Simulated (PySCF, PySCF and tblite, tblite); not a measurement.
# C5H11NSe: a path driven as rotation about a bond, and NMR exchange, part 3 of 3

PySCF and tblite. Atoms count from 0. Earlier steps stand in the parts before.

## 13. Shieldings, start: PBE/STO-3G in chloroform

Job settings and geometry (Å):

```
{"job": {"kind": "nmr", "xc": "PBE", "basis": "STO-3G", "solvent": "chloroform", "pop": false}, "charge": 0, "multiplicity": 1}
C      1.617297     0.408912    -0.582660
C      0.578721    -0.451407     0.134929
C      0.627716    -0.255882     1.645803
N     -0.750155    -0.190357    -0.402949
C     -1.452241     0.981664     0.059347
C     -1.275525    -0.966833    -1.336398
Se    -0.562951    -2.417860    -2.087407
H      2.612970     0.138997    -0.243354
H      1.561567     0.238888    -1.655329
H      1.460651     1.467154    -0.383999
H      0.790065    -1.503070    -0.088197
H     -0.162574    -0.823198     2.132118
H      0.535556     0.792631     1.918974
H      1.582365    -0.618904     2.016706
H     -1.809189     0.841623     1.082215
H     -0.791011     1.848640     0.034020
H     -2.308721     1.179103    -0.582351
H     -2.263299    -0.663782    -1.673124
```

Standard output:

```text
coarse grid: 65544 points
cycle   1  E = -2622.7776964313  dE = -2.187e+00  |g| = 5.157e-01  |ddm| = 5.327e+00
cycle   2  E = -2622.0275265002  dE =  7.502e-01  |g| = 1.414e+00  |ddm| = 3.878e+00
cycle   3  E = -2622.9306905883  dE = -9.032e-01  |g| = 2.018e-01  |ddm| = 2.692e+00
cycle   4  E = -2622.9413834904  dE = -1.069e-02  |g| = 1.292e-01  |ddm| = 4.570e-01
cycle   5  E = -2622.9465197379  dE = -5.136e-03  |g| = 1.849e-02  |ddm| = 1.892e-01
cycle   6  E = -2622.9466092493  dE = -8.951e-05  |g| = 7.498e-03  |ddm| = 3.086e-02
cycle   7  E = -2622.9466319258  dE = -2.268e-05  |g| = 6.876e-04  |ddm| = 1.570e-02
cycle   8  E = -2622.9466320971  dE = -1.713e-07  |g| = 2.434e-04  |ddm| = 1.050e-03
final grid: 139200 points
cycle   9  E = -2622.9467448434  dE =  1.451e-07  |g| = 6.478e-04  |ddm| = 1.782e-03
cycle  10  E = -2622.9467435120  dE =  1.331e-06  |g| = 1.886e-03  |ddm| = 4.950e-03
cycle  11  E = -2622.9467450175  dE = -1.505e-06  |g| = 1.382e-04  |ddm| = 3.742e-03
cycle  12  E = -2622.9467450229  dE = -5.411e-09  |g| = 2.413e-05  |ddm| = 1.906e-04
cycle  13  E = -2622.9467450230  dE = -1.787e-10  |g| = 1.512e-06  |ddm| = 3.249e-05
converged SCF energy = -2622.9467450230

GIAO shielding tensors (ppm)
atom      isotropic    diamagn.    paramagn.     s11        s22        s33       span
  0 C      212.139     245.584     -33.446    201.327    207.271    227.818     26.491
  1 C      182.759     244.827     -62.068    158.838    181.953    207.487     48.649
  2 C      210.259     245.428     -35.169    201.797    202.106    226.873     25.076
  3 N      197.657     312.618    -114.961     98.431    246.567    247.975    149.544
  4 C      190.236     246.250     -56.014    166.558    179.274    224.874     58.316
  5 C       87.874     252.182    -164.308    -43.748    144.079    163.292    207.040
  6 Se    1739.340    2977.377   -1238.038    757.565   1866.105   2594.349   1836.784
  7 H       31.852      30.676       1.176     26.574     28.484     40.500     13.927
  8 H       31.870      31.315       0.555     25.460     31.080     39.071     13.611
  9 H       31.898      32.169      -0.271     26.607     30.142     38.944     12.337
 10 H       28.908      32.811      -3.903     22.005     29.492     35.226     13.221
 11 H       31.714      31.292       0.423     26.337     29.107     39.699     13.362
 12 H       31.772      32.281      -0.509     27.172     29.998     38.146     10.974
 13 H       31.703      30.577       1.126     26.175     28.515     40.418     14.243
 14 H       30.082      31.276      -1.195     24.876     28.505     36.864     11.988
 15 H       30.168      32.144      -1.976     24.574     29.413     36.517     11.943
 16 H       30.194      31.139      -0.945     24.796     28.636     37.149     12.353
 17 H       25.095      31.087      -5.992     21.186     23.702     30.396      9.210
```

Run time: 5.9 s. Hardware: 1 thread of AMD EPYC 9R45, shared host; peak memory 0.59 GiB.

This run: HOMO -1.43 eV, LUMO 1.36 eV; dipole 5.59 D.

The input is unsound on purpose (minimal basis), so these values are not to be used.

## 14. Single-point energy, saddle of leg 2: PBE/STO-3G in chloroform

Job settings and geometry (Å):

```
{"job": {"kind": "sp", "xc": "PBE", "basis": "STO-3G", "solvent": "chloroform", "pop": false}, "charge": 0, "multiplicity": 1}
C      1.331443     1.071159     0.282193
C      0.664399    -0.265749    -0.061268
C      0.926593    -1.230666     1.088993
N     -0.762398    -0.071168    -0.356098
C     -1.065598     1.122679    -1.122380
C     -1.756251    -0.927664    -0.151328
Se    -1.861274    -2.595611     0.469791
H      2.366300     0.883145     0.555012
H      1.336771     1.768706    -0.549753
H      0.836242     1.531821     1.134013
H      1.130998    -0.663745    -0.975971
H      0.722913    -2.258168     0.811479
H      0.314758    -0.972915     1.950056
H      1.972607    -1.164370     1.376564
H     -0.976959     2.018932    -0.506649
H     -0.383441     1.202393    -1.970911
H     -2.081413     1.072443    -1.508395
H     -2.715689    -0.521222    -0.465347
```

Standard output:

```text
coarse grid: 65544 points
cycle   1  E = -2622.7550072760  dE = -2.182e+00  |g| = 5.317e-01  |ddm| = 5.338e+00
cycle   2  E = -2621.9585934379  dE =  7.964e-01  |g| = 1.465e+00  |ddm| = 4.035e+00
cycle   3  E = -2622.9129954149  dE = -9.544e-01  |g| = 2.235e-01  |ddm| = 2.856e+00
cycle   4  E = -2622.9261638486  dE = -1.317e-02  |g| = 1.382e-01  |ddm| = 4.839e-01
cycle   5  E = -2622.9323374149  dE = -6.174e-03  |g| = 1.810e-02  |ddm| = 2.114e-01
cycle   6  E = -2622.9324223530  dE = -8.494e-05  |g| = 8.072e-03  |ddm| = 3.135e-02
cycle   7  E = -2622.9324472479  dE = -2.489e-05  |g| = 8.909e-04  |ddm| = 1.650e-02
cycle   8  E = -2622.9324475522  dE = -3.043e-07  |g| = 3.103e-04  |ddm| = 1.357e-03
final grid: 139200 points
cycle   9  E = -2622.9325140597  dE =  2.994e-07  |g| = 9.035e-04  |ddm| = 2.540e-03
cycle  10  E = -2622.9325112363  dE =  2.823e-06  |g| = 2.734e-03  |ddm| = 7.168e-03
cycle  11  E = -2622.9325144117  dE = -3.175e-06  |g| = 1.439e-04  |ddm| = 5.341e-03
cycle  12  E = -2622.9325144176  dE = -5.903e-09  |g| = 2.333e-05  |ddm| = 1.878e-04
cycle  13  E = -2622.9325144178  dE = -1.837e-10  |g| = 3.580e-06  |ddm| = 3.347e-05
converged SCF energy = -2622.9325144178
```

Run time: 3.3 s. Hardware: 1 thread of AMD EPYC 9R45, shared host; peak memory 0.59 GiB.

This run: HOMO -1.24 eV, LUMO 1.37 eV; dipole 5.76 D.

The input is unsound on purpose (minimal basis), so these values are not to be used.

## 15. Shieldings, end: PBE/STO-3G in chloroform

Job settings and geometry (Å):

```
{"job": {"kind": "nmr", "xc": "PBE", "basis": "STO-3G", "solvent": "chloroform", "pop": false}, "charge": 0, "multiplicity": 1}
C      1.148846     0.940091     1.042177
C      0.687214    -0.035855    -0.036668
C      0.984593    -1.484986     0.338757
N     -0.729640     0.153298    -0.359603
C     -0.991586     0.564244    -1.719124
C     -1.737169    -0.022154     0.480427
Se    -1.762130    -0.515597     2.192755
H      2.226456     0.866935     1.158609
H      0.895246     1.961346     0.765860
H      0.683549     0.711111     1.995695
H      1.229922     0.194984    -0.960581
H      0.618136    -2.160486    -0.431427
H      0.515644    -1.744525     1.282665
H      2.057924    -1.618923     0.439482
H     -2.060491     0.683681    -1.883264
H     -0.497247     1.516683    -1.926581
H     -0.612157    -0.184900    -2.418567
H     -2.709798     0.172179     0.033820
```

Standard output:

```text
coarse grid: 65544 points
cycle   1  E = -2622.7702287075  dE = -2.189e+00  |g| = 5.246e-01  |ddm| = 5.333e+00
cycle   2  E = -2622.0269454180  dE =  7.433e-01  |g| = 1.408e+00  |ddm| = 3.899e+00
cycle   3  E = -2622.9264215306  dE = -8.995e-01  |g| = 2.123e-01  |ddm| = 2.737e+00
cycle   4  E = -2622.9380614888  dE = -1.164e-02  |g| = 1.324e-01  |ddm| = 4.677e-01
cycle   5  E = -2622.9434757296  dE = -5.414e-03  |g| = 1.936e-02  |ddm| = 1.971e-01
cycle   6  E = -2622.9435808005  dE = -1.051e-04  |g| = 7.562e-03  |ddm| = 3.208e-02
cycle   7  E = -2622.9436037749  dE = -2.297e-05  |g| = 5.964e-04  |ddm| = 1.552e-02
cycle   8  E = -2622.9436039073  dE = -1.325e-07  |g| = 2.003e-04  |ddm| = 9.994e-04
final grid: 139200 points
cycle   9  E = -2622.9435103445  dE =  7.493e-08  |g| = 4.988e-04  |ddm| = 1.368e-03
cycle  10  E = -2622.9435096460  dE =  6.986e-07  |g| = 1.374e-03  |ddm| = 3.621e-03
cycle  11  E = -2622.9435104413  dE = -7.953e-07  |g| = 1.511e-04  |ddm| = 2.804e-03
cycle  12  E = -2622.9435104482  dE = -6.932e-09  |g| = 1.716e-05  |ddm| = 2.144e-04
cycle  13  E = -2622.9435104483  dE = -7.731e-11  |g| = 1.218e-06  |ddm| = 2.311e-05
converged SCF energy = -2622.9435104483

GIAO shielding tensors (ppm)
atom      isotropic    diamagn.    paramagn.     s11        s22        s33       span
  0 C      214.819     245.485     -30.666    201.381    213.019    230.056     28.676
  1 C      177.158     244.844     -67.686    157.646    168.040    205.788     48.142
  2 C      214.830     245.488     -30.658    201.389    213.037    230.065     28.676
  3 N      199.209     312.503    -113.294    105.097    236.879    255.651    150.555
  4 C      184.486     245.104     -60.618    152.974    174.512    225.972     72.997
  5 C       87.908     252.305    -164.397    -46.301    140.253    169.771    216.072
  6 Se    1696.358    2977.904   -1281.546    664.398   1873.000   2551.675   1887.276
  7 H       32.063      30.695       1.368     26.387     28.973     40.831     14.444
  8 H       32.043      31.356       0.687     26.534     29.292     40.303     13.769
  9 H       30.946      31.748      -0.803     23.436     32.363     37.038     13.602
 10 H       30.023      33.604      -3.581     24.883     29.160     36.026     11.143
 11 H       32.042      31.355       0.686     26.528     29.291     40.307     13.779
 12 H       30.947      31.750      -0.803     23.437     32.368     37.037     13.600
 13 H       32.064      30.696       1.369     26.386     28.978     40.829     14.443
 14 H       30.029      30.693      -0.664     24.651     28.534     36.903     12.252
 15 H       29.865      30.681      -0.816     24.948     27.833     36.813     11.865
 16 H       29.867      30.685      -0.818     24.949     27.838     36.814     11.865
 17 H       25.011      31.678      -6.667     20.859     23.444     30.731      9.872
```

Wall time 5.7 s (1 thread of AMD EPYC 9R45, shared host); peak memory 0.6 GiB.

Key values: HOMO -1.35 eV, LUMO 1.35 eV; dipole 5.59 D.

The input is unsound on purpose (minimal basis), so these values are not to be used.

## 16. Single-point energy, saddle of leg 1: PBE/STO-3G in chloroform

Job settings and geometry (Å):

```
{"job": {"kind": "sp", "xc": "PBE", "basis": "STO-3G", "solvent": "chloroform", "pop": false}, "charge": 0, "multiplicity": 1}
C      1.611360     0.583437    -0.467763
C      0.606002    -0.424212     0.084400
C      0.605415    -0.439697     1.611020
N     -0.729996    -0.181077    -0.442680
C     -1.361043     1.076164    -0.123154
C     -1.355339    -1.075397    -1.191347
Se    -0.784326    -2.681012    -1.713203
H      2.616943     0.260027    -0.214387
H      1.533491     0.639986    -1.551097
H      1.457806     1.574184    -0.045860
H      0.884964    -1.421298    -0.271442
H     -0.175830    -1.099126     1.981938
H      0.457279     0.556670     2.021329
H      1.562570    -0.812199     1.964656
H     -1.474521     1.181882     0.957003
H     -0.762659     1.908463    -0.497223
H     -2.346692     1.124709    -0.581350
H     -2.345424    -0.771508    -1.520840
```

Standard output:

```text
coarse grid: 65544 points
cycle   1  E = -2622.7781692616  dE = -2.188e+00  |g| = 5.169e-01  |ddm| = 5.327e+00
cycle   2  E = -2622.0160283610  dE =  7.621e-01  |g| = 1.425e+00  |ddm| = 3.892e+00
cycle   3  E = -2622.9313746933  dE = -9.153e-01  |g| = 2.014e-01  |ddm| = 2.705e+00
cycle   4  E = -2622.9420291526  dE = -1.065e-02  |g| = 1.287e-01  |ddm| = 4.551e-01
cycle   5  E = -2622.9471226246  dE = -5.093e-03  |g| = 1.849e-02  |ddm| = 1.877e-01
cycle   6  E = -2622.9472114586  dE = -8.883e-05  |g| = 7.486e-03  |ddm| = 3.089e-02
cycle   7  E = -2622.9472340018  dE = -2.254e-05  |g| = 7.133e-04  |ddm| = 1.572e-02
cycle   8  E = -2622.9472341870  dE = -1.852e-07  |g| = 2.519e-04  |ddm| = 1.075e-03
final grid: 139200 points
cycle   9  E = -2622.9473653045  dE =  1.686e-07  |g| = 6.952e-04  |ddm| = 1.914e-03
cycle  10  E = -2622.9473637471  dE =  1.557e-06  |g| = 2.039e-03  |ddm| = 5.340e-03
cycle  11  E = -2622.9473655059  dE = -1.759e-06  |g| = 1.457e-04  |ddm| = 4.031e-03
cycle  12  E = -2622.9473655118  dE = -5.935e-09  |g| = 2.820e-05  |ddm| = 2.026e-04
cycle  13  E = -2622.9473655120  dE = -2.419e-10  |g| = 1.882e-06  |ddm| = 3.864e-05
converged SCF energy = -2622.9473655120
```

Wall time 3.2 s (1 thread of AMD EPYC 9R45, shared host); peak memory 0.61 GiB.

This run: HOMO -1.46 eV, LUMO 1.34 eV; dipole 5.57 D.

The input is unsound on purpose (minimal basis), so these values are not to be used.

Single-point energy, minimum 1: PBE/STO-3G in chloroform:

Job settings and geometry (Å):

```
{"job": {"kind": "sp", "xc": "PBE", "basis": "STO-3G", "solvent": "chloroform", "pop": false}, "charge": 0, "multiplicity": 1}
C      1.585500     0.736451    -0.339659
C      0.631264    -0.394896     0.024675
C      0.593307    -0.644613     1.531349
N     -0.714573    -0.152769    -0.478908
C     -1.274884     1.166248    -0.315703
C     -1.430163    -1.127696    -1.015154
Se    -0.959365    -2.829395    -1.259613
H      2.599668     0.434519    -0.092931
H      1.544258     0.944377    -1.406399
H      1.360207     1.646413     0.211353
H      0.973664    -1.312224    -0.466932
H     -0.088057    -1.462699     1.753471
H      0.268407     0.242247     2.071583
H      1.584189    -0.917759     1.882068
H     -1.112594     1.518649     0.703498
H     -0.812325     1.872215    -1.009234
H     -2.345724     1.142058    -0.508492
H     -2.425119    -0.833238    -1.337956
```

Standard output:

```text
coarse grid: 65544 points
cycle   1  E = -2622.7778323478  dE = -2.187e+00  |g| = 5.155e-01  |ddm| = 5.327e+00
cycle   2  E = -2622.0281161186  dE =  7.497e-01  |g| = 1.413e+00  |ddm| = 3.877e+00
cycle   3  E = -2622.9307851930  dE = -9.027e-01  |g| = 2.016e-01  |ddm| = 2.692e+00
cycle   4  E = -2622.9414631715  dE = -1.068e-02  |g| = 1.291e-01  |ddm| = 4.569e-01
cycle   5  E = -2622.9465947329  dE = -5.132e-03  |g| = 1.850e-02  |ddm| = 1.891e-01
cycle   6  E = -2622.9466843538  dE = -8.962e-05  |g| = 7.495e-03  |ddm| = 3.087e-02
cycle   7  E = -2622.9467070128  dE = -2.266e-05  |g| = 6.866e-04  |ddm| = 1.569e-02
cycle   8  E = -2622.9467071836  dE = -1.707e-07  |g| = 2.432e-04  |ddm| = 1.049e-03
final grid: 139200 points
cycle   9  E = -2622.9467148523  dE =  1.351e-07  |g| = 6.337e-04  |ddm| = 1.735e-03
cycle  10  E = -2622.9467136148  dE =  1.237e-06  |g| = 1.820e-03  |ddm| = 4.774e-03
cycle  11  E = -2622.9467150163  dE = -1.402e-06  |g| = 1.524e-04  |ddm| = 3.632e-03
cycle  12  E = -2622.9467150229  dE = -6.603e-09  |g| = 2.618e-05  |ddm| = 2.135e-04
cycle  13  E = -2622.9467150231  dE = -2.078e-10  |g| = 1.453e-06  |ddm| = 3.534e-05
converged SCF energy = -2622.9467150231
```

Run time: 3 s. Hardware: 1 thread of AMD EPYC 9R45, shared host; peak memory 0.61 GiB.

Key values: HOMO -1.43 eV, LUMO 1.36 eV; dipole 5.59 D.

The input is unsound on purpose (minimal basis), so these values are not to be used.

## 17. Second level: PBE/STO-3G + D3(BJ), IEF-PCM chloroform

Job settings and geometry (Å):

```
{"job": {"smiles": "CC(C)N(C)C=[Se]", "charge": 0, "mult": 1, "motion": "rotation", "what": "single bond", "atoms": [1, 3], "drives": [{"terms": [["t", [0, 1, 3, 4], 0.16666666666666666], ["t", [0, 1, 3, 5], 0.16666666666666666], ["t", [2, 1, 3, 4], 0.16666666666666666], ["t", [2, 1, 3, 5], 0.16666666666666666], ["t", [10, 1, 3, 4], 0.16666666666666666], ["t", [10, 1, 3, 5], 0.16666666666666666]], "by": 120, "n": 8}], "study": "path", "level": {"kind": "nmr", "xc": "PBE", "basis": "STO-3G", "solvent": "chloroform", "bad": "minimal basis"}, "fields": [250, 300, 500], "first": 3, "seed": 645, "kind": "pathvar"}, "charge": 0, "multiplicity": 1}
C      1.617297     0.408912    -0.582660
C      0.578721    -0.451407     0.134929
C      0.627716    -0.255882     1.645803
N     -0.750155    -0.190357    -0.402949
C     -1.452241     0.981664     0.059347
C     -1.275525    -0.966833    -1.336398
Se    -0.562951    -2.417860    -2.087407
H      2.612970     0.138997    -0.243354
H      1.561567     0.238888    -1.655329
H      1.460651     1.467154    -0.383999
H      0.790065    -1.503070    -0.088197
H     -0.162574    -0.823198     2.132118
H      0.535556     0.792631     1.918974
H      1.582365    -0.618904     2.016706
H     -1.809189     0.841623     1.082215
H     -0.791011     1.848640     0.034020
H     -2.308721     1.179103    -0.582351
H     -2.263299    -0.663782    -1.673124
```

Standard output:

```text
stationary points (kcal/mol above the start)
  n  kind          group   xTB      DFT    lowest mode
  0  minimum      C1       0.00     0.00      37.3
  1  saddle       Cs       0.18    -0.30     -53.3
  2  intermediate C1       0.00     0.02      37.8
  3  saddle       C1       8.36     8.91     -60.6
  4  minimum      Cs       2.25     1.82      65.8

GFN2-xTB energies: T/K, barrier G, reaction G (kcal/mol), k forward, k back (1/s)
 150.00     8.95     2.19      0.287        889
 200.00     9.13     2.19        444   2.18e+05
 250.00     9.32     2.18   3.69e+04   5.94e+06
 298.15     9.52     2.17   6.49e+05   5.06e+07
 350.00     9.75     2.16   5.94e+06   2.65e+08
 400.00     9.98     2.15   2.94e+07   8.75e+08
 500.00    10.45     2.12   2.81e+08   4.74e+09

PBE/pcSseg-1 + D3(BJ), IEF-PCM chloroform energies: T/K, barrier G, reaction G (kcal/mol), k forward, k back (1/s)
 150.00    11.24     3.27   0.000133       15.2
 200.00    11.42     3.26        1.4   1.03e+04
 250.00    11.61     3.26        368   5.16e+05
 298.15    11.81     3.25   1.36e+04   6.53e+06
 350.00    12.04     3.23   2.21e+05   4.63e+07
 400.00    12.27     3.22   1.65e+06    1.9e+08
 500.00    12.74     3.19   2.81e+07    1.4e+09

PBE/STO-3G + D3(BJ), IEF-PCM chloroform energies: T/K, barrier G, reaction G (kcal/mol), k forward, k back (1/s)
 150.00     9.49     1.77      0.046       34.5
 200.00     9.67     1.76        112   1.91e+04
 250.00     9.87     1.76   1.23e+04   8.45e+05
 298.15    10.07     1.75   2.58e+05   9.87e+06
 350.00    10.30     1.74   2.71e+06   6.58e+07
 400.00    10.52     1.72   1.48e+07   2.59e+08
 500.00    11.00     1.70   1.62e+08   1.79e+09
```

It took 2.2 min on 1 thread of AMD EPYC 9R45, shared host; peak memory 0.92 GiB. This counts the runs that the step sums up.

This level is unsound on purpose: minimal basis. Its values are not to be used.

Barriers by level (kcal/mol; entropies in cal/(mol K)). Zero-point and thermal terms come from xTB in every row. ΔG‡ leaves symmetry out; the rate counts one path and all 2 saddles; effective ΔG‡, where given, is the barrier that would give that rate by Eyring's equation alone:

```
                                    level    ΔE‡  with zero-point    ΔH‡   ΔS‡  ΔG‡ (298 K)  ΔE of reaction  k at 298 K (1/s)  effective ΔG‡
                                 GFN2-xTB   8.36             8.63   7.91  -5.4         9.52            2.25           6.5e+05           9.52
PBE/pcSseg-1 + D3(BJ), IEF-PCM chloroform  10.65            10.92  10.20  -5.4        11.81            3.32           1.4e+04          11.81
  PBE/STO-3G + D3(BJ), IEF-PCM chloroform   8.91             9.18   8.45  -5.4        10.07            1.82           2.6e+05          10.07
```

## 18. Results

What follows sums up all 3 parts.

| quantity | value |
| --- | --- |
| barrier (PBE/pcSseg-1 + D3(BJ), IEF-PCM chloroform) | ΔE‡ 10.7, ΔG‡(298 K) 11.8 kcal/mol |
| barrier (GFN2-xTB) | ΔE‡ 8.4 kcal/mol |
| rate at 298 K | 1.4e+04 s⁻¹ |
| end of the path | 3.3 kcal/mol from the start |

**Reading.** DFT puts the top 10.7 kcal/mol above the start (xTB: 8.4); the rate from the DFT barrier is 1.4e+04 s⁻¹ at 298 K. An error of 1.4 kcal/mol changes that rate tenfold.
